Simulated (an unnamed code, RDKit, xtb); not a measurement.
# C6H11ClO2: which of the isomers drawn lies lowest?

Which of a sample of isomers of C6H11ClO2 is the most stable in the gas at 298.15 K, and what are its properties? The sample is small against all isomers, and the most stable one of this formula need not be in it.

Plan: many cheap relaxations first (GFN2-xTB), then density-functional screening, relaxation at B3LYP/def2-SVP, vibrations (at GFN2-xTB) and a final energy. The numbers are computed, not measured.

## Step 1: Possible bonding patterns

Isomers were taken from a list of plausible structures; this is a sample, not all of them. That gives 14 candidates.

| label | SMILES | spin |
| --- | --- | --- |
| c020 | C/C(CO)=C(\CO)CCl | singlet |
| c119 | CO[C@@H](C)[C@@H](C)C(=O)Cl | singlet |
| c132 | CC[C@H](CCl)CC(=O)O | singlet |
| c149 | C[C@H](CCl)[C@@H](C)OC=O | singlet |
| c256 | CCOC(=O)CCCCl | singlet |
| c332 | CCCOC(=O)CCCl | singlet |
| c529 | CC[C@H](COC)C(=O)Cl | singlet |
| c539 | COC[C@@]1(CCl)C[C@H]1O | singlet |
| c602 | CC[C@](C)(OC)C(=O)Cl | singlet |
| c681 | COCC1(CCl)COC1 | singlet |
| c778 | CC(=O)OC(C)(C)CCl | singlet |
| c833 | COC(OC)C1(Cl)CC1 | singlet |
| c971 | COC[C@@H]1COC[C@@H]1Cl | singlet |
| c987 | CC1(C)OCO[C@@H]1CCl | singlet |

Candidates are built by distance geometry, with a force field where one applies, in up to four conformers (letters a to d).

## Step 2: Search with GFN2-xTB

All 54 starts are relaxed the same way. One of them, c132a (taken from a list of plausible isomers, embedded by distance geometry and MMFF94), in full:

start.xyz

```xyz
20
c132a
C     -0.928073     1.493357    -3.570463
C     -0.261364     1.296671    -2.210941
C     -0.597896    -0.030779    -1.542992
C     -2.033059    -0.184772    -1.252352
C      0.365371    -0.310802    -0.348936
C      0.126234     0.554254     0.788997
Cl    -2.433734    -1.760444    -0.480902
O     -0.625566     1.531491     0.907495
O      0.930743     0.236807     1.866662
H     -0.519103     2.426591    -4.033494
H     -1.971120     1.621715    -3.473964
H     -0.645128     0.676510    -4.235584
H     -0.517748     2.148615    -1.590679
H      0.845313     1.399172    -2.370175
H     -0.320573    -0.824143    -2.268860
H     -2.667634    -0.121546    -2.122261
H     -2.388576     0.638225    -0.508098
H      0.328304    -1.362275    -0.022146
H      1.438046    -0.156061    -0.671375
H      0.681903     0.863929     2.624355
```

Run with:

```
$ xtb start.xyz --gfn 2 --opt
```

Standard output, shortened:

```text
* xtb version 6.7.1
[...]
          :  # basis functions                  53          :
[...]
          :  # electrons                        54          :
[...]
          :  Hamiltonian                  GFN2-xTB          :
[...]
          :  net charge                          0          :
          :  unpaired electrons                  0          :
[...]
   *** convergence criteria satisfied after 13 iterations ***
[...]
   *** GEOMETRY OPTIMIZATION CONVERGED AFTER 22 ITERATIONS ***
[...]
   *** convergence criteria satisfied after 3 iterations ***
[...]
         ::                     SUMMARY                     ::
         :::::::::::::::::::::::::::::::::::::::::::::::::::::
         :: total energy             -31.160722500721 Eh    ::
         :: gradient norm              0.000456461910 Eh/a0 ::
         :: HOMO-LUMO gap              4.538305342746 eV    ::
         ::.................................................::
         :: SCC energy               -31.468968325390 Eh    ::
         :: -> isotropic ES            0.055173585505 Eh    ::
         :: -> anisotropic ES          0.001497663625 Eh    ::
         :: -> anisotropic XC          0.007289678661 Eh    ::
         :: -> dispersion             -0.014972466023 Eh    ::
         :: repulsion energy           0.308245824669 Eh    ::
         :: add. restraining           0.000000000000 Eh    ::
         :: total charge              -0.000000000000 e     ::
         :::::::::::::::::::::::::::::::::::::::::::::::::::::
[...]
        27        2.0000           -0.4072164             -11.0809 (HOMO)
        28                         -0.2404367              -6.5426 (LUMO)
[...]
     #   Z          covCN         q      C6AA      α(0)
     1   6 C        3.751    -0.107    22.609     6.781
     2   6 C        3.803    -0.065    21.751     6.640
     3   6 C        3.877    -0.018    20.843     6.491
     4   6 C        3.718     0.024    20.282     6.433
     5   6 C        3.806    -0.097    22.348     6.730
     6   6 C        2.687     0.365    20.814     7.466
     7  17 Cl       0.915    -0.220   106.076    15.757
     8   8 O        0.856    -0.412    21.925     6.278
     9   8 O        1.660    -0.380    20.456     6.106
    10   1 H        0.925     0.043     2.415     2.430
    11   1 H        0.925     0.037     2.495     2.470
    12   1 H        0.925     0.039     2.458     2.452
    13   1 H        0.924     0.053     2.287     2.365
    14   1 H        0.924     0.041     2.437     2.441
[...]
     #   Z sym  total        # sym  WBO       # sym  WBO       # sym  WBO
 ---------------------------------------------------------------------------
     1   6 C    3.996 --     2 C    1.020    12 H    0.987    10 H    0.986
                            11 H    0.985
     2   6 C    3.994 --     1 C    1.020     3 C    0.989    14 H    0.976
                            13 H    0.975
     3   6 C    3.992 --     4 C    1.006     5 C    0.995     2 C    0.989
                            15 H    0.964
     4   6 C    3.930 --     3 C    1.006    16 H    0.976    17 H    0.972
                             7 Cl   0.942
     5   6 C    3.993 --     3 C    0.995     6 C    0.984    19 H    0.959
                            18 H    0.937
     6   6 C    3.911 --     8 O    1.760     9 O    1.130     5 C    0.984
     7  17 Cl   0.991 --     4 C    0.942
     8   8 O    2.041 --     6 C    1.760     9 O    0.170
[...]
molecular dipole:
                 x           y           z       tot (Debye)
 q only:        0.833       0.396      -0.342
   full:        0.817       0.438      -0.197       2.409
molecular quadrupole (traceless):
[...]
          | TOTAL ENERGY              -31.160722500721 Eh   |
          | GRADIENT NORM               0.000456461910 Eh/α |
          | HOMO-LUMO GAP               4.538305342746 eV   |
           -------------------------------------------------
[...]
```

## Step 3: What the search left

54 of the 54 relaxations converged. 54 distinct structures remain, the lowest 22 here:

| label | start | SMILES after | spin | energy (kcal/mol) |
| --- | --- | --- | --- | --- |
| c778b | drawn | CC(=O)OC(C)(C)CCl | singlet | 0.0 |
| c778a | drawn | CC(=O)OC(C)(C)CCl | singlet | 0.4 |
| c778d | drawn | CC(=O)OC(C)(C)CCl | singlet | 0.6 |
| c778c | drawn | CC(=O)OC(C)(C)CCl | singlet | 1.3 |
| c132a | drawn | CC[C@H](CCl)CC(=O)O | singlet | 2.6 |
| c132b | drawn | CC[C@H](CCl)CC(=O)O | singlet | 2.9 |
| c132c | drawn | CC[C@H](CCl)CC(=O)O | singlet | 3.6 |
| c132d | drawn | CC[C@H](CCl)CC(=O)O | singlet | 3.6 |
| c256b | drawn | CCOC(=O)CCCCl | singlet | 3.7 |
| c256c | drawn | CCOC(=O)CCCCl | singlet | 3.7 |
| c256a | drawn | CCOC(=O)CCCCl | singlet | 4.2 |
| c256d | drawn | CCOC(=O)CCCCl | singlet | 4.7 |
| c332b | drawn | CCCOC(=O)CCCl | singlet | 5.4 |
| c332d | drawn | CCCOC(=O)CCCl | singlet | 5.6 |
| c332a | drawn | CCCOC(=O)CCCl | singlet | 6.0 |
| c332c | drawn | CCCOC(=O)CCCl | singlet | 6.2 |
| c987c | drawn | CC1(C)OCO[C@@H]1CCl | singlet | 7.6 |
| c149c | drawn | C[C@H](CCl)[C@@H](C)OC=O | singlet | 8.6 |
| c149b | drawn | C[C@H](CCl)[C@@H](C)OC=O | singlet | 8.9 |
| c149a | drawn | C[C@H](CCl)[C@@H](C)OC=O | singlet | 8.9 |
| c149d | drawn | C[C@H](CCl)[C@@H](C)OC=O | singlet | 8.9 |
| c987b | drawn | CC1(C)OCO[C@@H]1CCl | singlet | 8.9 |

## Step 4: Second filter: single points

A choice of the minima (the low ones first, few conformers of a pattern, up to a cap) and the lowest that fell apart get a single point at r2SCAN-D4/def2-SVP on the tight-binding geometry, and one at HF/STO-3G for comparison. The lowest singlets are also tried as triplets at the same geometry (label ending in t). Within 60 kcal/mol but not screened, among others: c778d, c778c, c132c, c132d, c256a, c256d, c332a, c332c, c149a, c149d and 28 more. The first, c778b:

input.yaml

```yaml
basis:
  gaussian: {orbitals: def2-SVP}
crystal:
  periodic: [false, false, false]
  atoms:
    - symbol: C
      position_ang: [-2.653769, -0.429512, -0.283280]
    - symbol: C
      position_ang: [-1.458250, 0.488241, -0.242432]
    - symbol: C
      position_ang: [0.918720, 0.443480, 0.270022]
    - symbol: C
      position_ang: [1.826125, -0.654641, 0.821957]
    - symbol: C
      position_ang: [1.387549, 0.902040, -1.108732]
    - symbol: C
      position_ang: [0.823679, 1.624518, 1.245680]
    - symbol: Cl
      position_ang: [2.421416, 2.320071, 1.573167]
    - symbol: O
      position_ang: [-1.480140, 1.652552, -0.543050]
    - symbol: O
      position_ang: [-0.384664, -0.180622, 0.182063]
    - symbol: H
      position_ang: [-3.521692, 0.119530, -0.634767]
    - symbol: H
      position_ang: [-2.445622, -1.265132, -0.946403]
    - symbol: H
      position_ang: [-2.839964, -0.825230, 0.711842]
    - symbol: H
      position_ang: [1.835095, -1.497555, 0.136958]
    - symbol: H
      position_ang: [2.836926, -0.278094, 0.940363]
    - symbol: H
      position_ang: [1.455557, -0.994747, 1.785430]
    - symbol: H
      position_ang: [2.385493, 1.323686, -1.030185]
    - symbol: H
      position_ang: [0.715106, 1.657847, -1.506204]
    - symbol: H
      position_ang: [1.412060, 0.055319, -1.790414]
    - symbol: H
      position_ang: [0.205354, 2.418840, 0.828313]
    - symbol: H
      position_ang: [0.412843, 1.291657, 2.200005]
scf: {lower_state_search: "off"}
hamiltonian: {xc: {name: r2SCAN}, dispersion: d4}
```

Run with:

```
$ dft run input.yaml --threads 4 --pin off --max-ram 8700MiB --events-out events.jsonl --progress --plain --runs-dir runs
```

Standard output, shortened:

```text
Warning: RAYON_NUM_THREADS=4 ignored (pool sized by the plan → 4); use --threads N
Functional definition: r2SCAN
  name "r2SCAN"
[...]
2067 factors; their error is unknown
[...]
mean field -23000.58082389 eV, -845.2557549243 hartree, gradient 6.6e-6 eV, S^2 0.000000; 0 other end points of the search recorded, 0 dependent functions left out
reference -23000.58083556 eV, -845.2557553532 hartree; 40, 40 occupied and 145, 145 virtual orbitals, 2067 factors
Total energy: -23000.72787584 eV, -845.2611589840 hartree
Checks for a lower state left out: stability, starts, cluster_reference, orbital_swaps, neighbouring_geometries, increment
```

Run time: 1.8 s. Hardware: 4 threads of Intel Xeon Platinum 8488C (Sapphire Rapids), shared host; peak memory 0.3 GiB.

Relative energies in kcal/mol, each column from its lowest structure that stays in one piece:

| label | SMILES | spin | GFN2-xTB | HF/STO-3G | r2SCAN-D4/def2-SVP |
| --- | --- | --- | --- | --- | --- |
| c132a | CC[C@H](CCl)CC(=O)O | singlet | 2.6 | 18.9 | 0.0 |
| c132b | CC[C@H](CCl)CC(=O)O | singlet | 2.9 | 19.7 | 0.4 |
| c778a | CC(=O)OC(C)(C)CCl | singlet | 0.4 | 14.8 | 2.4 |
| c778b | CC(=O)OC(C)(C)CCl | singlet | 0.0 | 15.8 | 3.3 |
| c256b | CCOC(=O)CCCCl | singlet | 3.7 | 14.5 | 4.9 |
| c256c | CCOC(=O)CCCCl | singlet | 3.7 | 14.5 | 4.9 |
| c332d | CCCOC(=O)CCCl | singlet | 5.6 | 16.3 | 7.5 |
| c332b | CCCOC(=O)CCCl | singlet | 5.4 | 15.3 | 7.5 |
| c149b | C[C@H](CCl)[C@@H](C)OC=O | singlet | 8.9 | 22.2 | 11.0 |
| c149c | C[C@H](CCl)[C@@H](C)OC=O | singlet | 8.6 | 23.2 | 11.2 |
| c602c | CC[C@](C)(OC)C(=O)Cl | singlet | 17.7 | 26.9 | 20.7 |
| c119d | CO[C@@H](C)[C@@H](C)C(=O)Cl | singlet | 16.6 | 25.1 | 20.7 |
| c119a | CO[C@@H](C)[C@@H](C)C(=O)Cl | singlet | 16.6 | 25.4 | 20.9 |
| c602a | CC[C@](C)(OC)C(=O)Cl | singlet | 18.0 | 27.2 | 21.1 |
| c987c | CC1(C)OCO[C@@H]1CCl | singlet | 7.6 | 0.3 | 26.9 |
| c987b | CC1(C)OCO[C@@H]1CCl | singlet | 8.9 | 0.0 | 28.6 |
| c132at | CC[C@H](CCl)CC(=O)O | triplet | – | – | 122.0 |
| c778at | CC(=O)OC(C)(C)CCl | triplet | – | – | 122.2 |

Measured from c132a, GFN2-xTB misplaces c987b by 22 kcal/mol against r2SCAN-D4/def2-SVP, so minima dropped on its energies alone could hide the lowest isomer.

## Step 5: Refinement at B3LYP/def2-SVP

7 candidates are relaxed at B3LYP/def2-SVP (chosen among the lowest in one piece, one conformer a pattern). The first, c132a:

input.yaml

```yaml
crystal:
  periodic: [false, false, false]
  atoms:
    - {symbol: C, position_ang: [-0.799218, 1.518995, -3.559749]}
    - {symbol: C, position_ang: [-0.300773, 1.331722, -2.131425]}
    - {symbol: C, position_ang: [-0.596433, -0.065764, -1.567438]}
    - {symbol: C, position_ang: [-2.077785, -0.208180, -1.234453]}
    - {symbol: C, position_ang: [0.270568, -0.362929, -0.337649]}
    - {symbol: C, position_ang: [0.135544, 0.624769, 0.792370]}
    - {symbol: Cl, position_ang: [-2.469009, -1.888773, -0.777817]}
    - {symbol: O, position_ang: [-0.733568, 1.439757, 0.948601]}
    - {symbol: O, position_ang: [1.140183, 0.481718, 1.667631]}
    - {symbol: H, position_ang: [-0.499347, 2.494849, -3.933313]}
    - {symbol: H, position_ang: [-1.882624, 1.458311, -3.614068]}
    - {symbol: H, position_ang: [-0.378548, 0.758929, -4.214643]}
    - {symbol: H, position_ang: [-0.750298, 2.082974, -1.481708]}
    - {symbol: H, position_ang: [0.780776, 1.483481, -2.118208]}
    - {symbol: H, position_ang: [-0.342007, -0.809892, -2.330898]}
    - {symbol: H, position_ang: [-2.700650, 0.024435, -2.096343]}
    - {symbol: H, position_ang: [-2.349425, 0.426635, -0.392808]}
    - {symbol: H, position_ang: [-0.000974, -1.341780, 0.068821]}
    - {symbol: H, position_ang: [1.325388, -0.410488, -0.612490]}
    - {symbol: H, position_ang: [1.034540, 1.097747, 2.409873]}
basis:
  gaussian:
    orbitals: def2-SVP
relax:
  f_tol: 0.006
hamiltonian:
  xc: {name: B3LYP}
scf:
  lower_state_search: off
```

Run with:

```
$ dft run input.yaml --threads 4 --pin off --max-ram 8700MiB --events-out events.jsonl --progress --plain --runs-dir runs
```

Standard output:

```text
Warning: RAYON_NUM_THREADS=4 ignored (pool sized by the plan → 4); use --threads N
The last accepted step is kept in runs//last_step.txt (removed where the run ends without a failure and the disk answers)
Functional definition: B3LYP
  name "B3LYP"
  parameter a0 = 0.2
  parameter ax = 0.72
  parameter ac = 0.81
  exchange = (1 - a0 - ax)*slater_x + ax*b88_x + a0*exact_x
  correlation = (1 - ac)*vwn_rpa_c + ac*lyp_c
these checks for a lower state are left out or cut short: stability, starts, cluster_reference, orbital_swaps, neighbouring_geometries, increment
2062 factors; integrals over basis functions are off by at most 3.2e-4 eV
mean field evaluation 1: about -22994.2214 eV, gradient 7.8e1 eV
mean field evaluation 2: about -22983.1297 eV, gradient 1.1e2 eV
mean field evaluation 4: about -23007.6531 eV, gradient 7.1e0 eV
mean field evaluation 8: about -23007.7967 eV, gradient 5.1e-1 eV
mean field evaluation 16: about -23007.7973 eV, gradient 4.8e-5 eV
mean field -23007.79731071 eV, -845.5209559236 hartree, gradient 4.9e-6 eV, S^2 0.000000; 0 other end points of the search recorded, 0 dependent functions left out
the calculation of the forces begins
reference -23007.79759646 eV, -845.5209664245 hartree; 40, 40 occupied and 145, 145 virtual orbitals, 2062 factors
relax step   1: F+E_penalty+E_count = -23007.79731071 eV  Δ(F+E_penalty+E_count) = +0.000e0 eV  max|allowed force component| = 6.583e-1 eV/Å  Δτ_max = 0.0000 Å  (17 SCF iters, accepted)
these checks for a lower state are left out or cut short: stability, starts, cluster_reference, orbital_swaps, neighbouring_geometries, increment
2062 factors; integrals over basis functions are off by at most 3.5e-4 eV
mean field -23007.86723005 eV, -845.5235254117 hartree, gradient 2.6e-6 eV, S^2 0.000000; 0 other end points of the search recorded, 0 dependent functions left out
the calculation of the forces begins
reference -23007.86751968 eV, -845.5235360554 hartree; 40, 40 occupied and 145, 145 virtual orbitals, 2062 factors
relax step   2: F+E_penalty+E_count = -23007.86723005 eV  Δ(F+E_penalty+E_count) = -6.992e-2 eV  max|allowed force component| = 3.456e-1 eV/Å  Δτ_max = 0.0883 Å  (19 SCF iters, accepted)
these checks for a lower state are left out or cut short: stability, starts, cluster_reference, orbital_swaps, neighbouring_geometries, increment
2062 factors; integrals over basis functions are off by at most 3.6e-4 eV
mean field evaluation 32: about -23007.8771 eV, gradient 1.3e-4 eV
mean field -23007.87707978 eV, -845.5238873827 hartree, gradient 1.4e-6 eV, S^2 0.000000; 0 other end points of the search recorded, 0 dependent functions left out
the calculation of the forces begins
reference -23007.87736918 eV, -845.5238980180 hartree; 40, 40 occupied and 145, 145 virtual orbitals, 2062 factors
relax step   3: F+E_penalty+E_count = -23007.87707978 eV  Δ(F+E_penalty+E_count) = -9.850e-3 eV  max|allowed force component| = 1.950e-1 eV/Å  Δτ_max = 0.0318 Å  (21 SCF iters, accepted)
[... from here on, the SCF cycles and remarks between the steps are left out ...]
relax step   4: F+E_penalty+E_count = -23007.87928913 eV  Δ(F+E_penalty+E_count) = -2.209e-3 eV  max|allowed force component| = 9.170e-2 eV/Å  Δτ_max = 0.0265 Å  (21 SCF iters, accepted)
relax step   5: F+E_penalty+E_count = -23007.88000745 eV  Δ(F+E_penalty+E_count) = -7.183e-4 eV  max|allowed force component| = 7.799e-2 eV/Å  Δτ_max = 0.0230 Å  (21 SCF iters, accepted)
relax step   6: F+E_penalty+E_count = -23007.88096756 eV  Δ(F+E_penalty+E_count) = -9.601e-4 eV  max|allowed force component| = 2.975e-2 eV/Å  Δτ_max = 0.0109 Å  (15 SCF iters, accepted)
relax step   7: F+E_penalty+E_count = -23007.88122352 eV  Δ(F+E_penalty+E_count) = -2.560e-4 eV  max|allowed force component| = 1.674e-2 eV/Å  Δτ_max = 0.0122 Å  (15 SCF iters, accepted)
relax step   8: F+E_penalty+E_count = -23007.88127737 eV  Δ(F+E_penalty+E_count) = -5.385e-5 eV  max|allowed force component| = 2.484e-2 eV/Å  Δτ_max = 0.0093 Å  (15 SCF iters, accepted)
relax step   9: F+E_penalty+E_count = -23007.88144413 eV  Δ(F+E_penalty+E_count) = -1.668e-4 eV  max|allowed force component| = 1.480e-2 eV/Å  Δτ_max = 0.0139 Å  (22 SCF iters, accepted)
relax step  10: F+E_penalty+E_count = -23007.88164590 eV  Δ(F+E_penalty+E_count) = -2.018e-4 eV  max|allowed force component| = 3.715e-2 eV/Å  Δτ_max = 0.0405 Å  (21 SCF iters, accepted)
relax step  11: F+E_penalty+E_count = -23007.88168492 eV  Δ(F+E_penalty+E_count) = -3.902e-5 eV  max|allowed force component| = 2.198e-2 eV/Å  Δτ_max = 0.0081 Å  (15 SCF iters, accepted)
relax step  12: F+E_penalty+E_count = -23007.88168044 eV  Δ(F+E_penalty+E_count) = +4.475e-6 eV  max|allowed force component| = 3.621e-2 eV/Å  Δτ_max = 0.0066 Å  (15 SCF iters, rejected (line search))
relax step  13: F+E_penalty+E_count = -23007.88172872 eV  Δ(F+E_penalty+E_count) = -4.380e-5 eV  max|allowed force component| = 4.330e-3 eV/Å  Δτ_max = 0.0032 Å  (14 SCF iters, accepted)
these checks for a lower state are left out or cut short: stability, starts, cluster_reference, orbital_swaps, neighbouring_geometries, increment
2062 factors; integrals over basis functions are off by at most 3.6e-4 eV
mean field -23007.88173742 eV, -845.5240585477 hartree, gradient 1.4e-6 eV, S^2 0.000000; 0 other end points of the search recorded, 0 dependent functions left out
the calculation of the forces begins
reference -23007.88202597 eV, -845.5240691517 hartree; 40, 40 occupied and 145, 145 virtual orbitals, 2062 factors
relax step  14: F+E_penalty+E_count = -23007.88173742 eV  Δ(F+E_penalty+E_count) = -8.702e-6 eV  max|allowed force component| = 5.891e-3 eV/Å  Δτ_max = 0.0070 Å  (15 SCF iters, accepted)
Total energy: -23007.88202597 eV, -845.5240691517 hartree
Atom 0 at    -0.849192     1.532519    -3.583311 Å, force     0.000065     0.000809    -0.000338 eV/Å
Atom 1 at    -0.275158     1.326142    -2.179302 Å, force    -0.000170     0.000066    -0.000570 eV/Å
Atom 2 at    -0.577181    -0.051781    -1.546794 Å, force    -0.000578    -0.001025     0.001412 eV/Å
Atom 3 at    -2.072102    -0.212751    -1.253802 Å, force    -0.000345     0.000703    -0.000805 eV/Å
Atom 4 at     0.302686    -0.334104    -0.318021 Å, force     0.000765    -0.002327    -0.000272 eV/Å
Atom 5 at     0.153021     0.619875     0.847716 Å, force     0.005891    -0.001565     0.000240 eV/Å
Atom 6 at    -2.494960    -1.901804    -0.731435 Å, force     0.000395     0.001625    -0.000057 eV/Å
Atom 7 at    -0.703642     1.460632     0.990166 Å, force    -0.001929     0.001280     0.001500 eV/Å
Atom 8 at     1.111258     0.412910     1.773066 Å, force    -0.003606     0.000851    -0.001833 eV/Å
Atom 9 at    -0.525400     2.500155    -3.998040 Å, force    -0.000117    -0.000371     0.000272 eV/Å
Atom 10 at    -1.950760     1.532155    -3.592421 Å, force    -0.000054    -0.000113     0.000246 eV/Å
Atom 11 at    -0.511176     0.744612    -4.277385 Å, force     0.000281    -0.000054     0.000099 eV/Å
Atom 12 at    -0.629620     2.121362    -1.503699 Å, force    -0.000118    -0.000096     0.000081 eV/Å
Atom 13 at     0.822683     1.435958    -2.228372 Å, force    -0.000335    -0.000216     0.000087 eV/Å
Atom 14 at    -0.312693    -0.824479    -2.290770 Å, force    -0.000145     0.000239     0.000272 eV/Å
Atom 15 at    -2.674989    -0.023232    -2.149931 Å, force     0.000599    -0.000874     0.000262 eV/Å
Atom 16 at    -2.394727     0.457870    -0.448561 Å, force     0.000353    -0.000290    -0.000182 eV/Å
Atom 17 at     0.084604    -1.342432     0.073546 Å, force     0.000273     0.000925    -0.000291 eV/Å
Atom 18 at     1.368179    -0.351301    -0.599354 Å, force    -0.001107     0.000788     0.000295 eV/Å
Atom 19 at     0.935508     1.034213     2.500990 Å, force    -0.000117    -0.000356    -0.000416 eV/Å
Dipole moment:     0.357269     0.189783    -0.098150 e Å
Checks for a lower state left out: stability, starts, cluster_reference, orbital_swaps, neighbouring_geometries, increment
```

Wall time 42 s (4 threads of Intel Xeon Platinum 8488C (Sapphire Rapids), shared host); peak memory 0.63 GiB.

Energy change by step (eV): 0.0000, -0.0699, -0.0798, -0.0820, -0.0827, -0.0837, -0.0839, -0.0840, -0.0841, -0.0843, -0.0844, -0.0844, -0.0844, -0.0844.

After the run. Some bond lengths: C1–C2 1.531 Å, C2–C3 1.546 Å, C3–C4 1.532 Å, C3–C5 1.537 Å, C5–C6 1.514 Å, C4–Cl7 1.818 Å, C6–O8 1.209 Å, C6–O9 1.348 Å, C1–H10 1.101 Å, C1–H11 1.102 Å, C1–H12 1.103 Å, C2–H13 1.102 Å, C2–H14 1.104 Å, C3–H15 1.105 Å, C4–H16 1.097 Å, C4–H17 1.096 Å. Some angles: C1–C2–C3 115.0°, C2–C3–C4 111.3°, C2–C3–C5 112.3°, C4–C3–C5 112.7°, C3–C4–Cl7 112.3°, C3–C5–C6 116.3°, C5–C6–O8 126.8°, C5–C6–O9 111.2°, O8–C6–O9 122.0°, C1–C2–H13 110.1°.

[end of part 1 of 2]
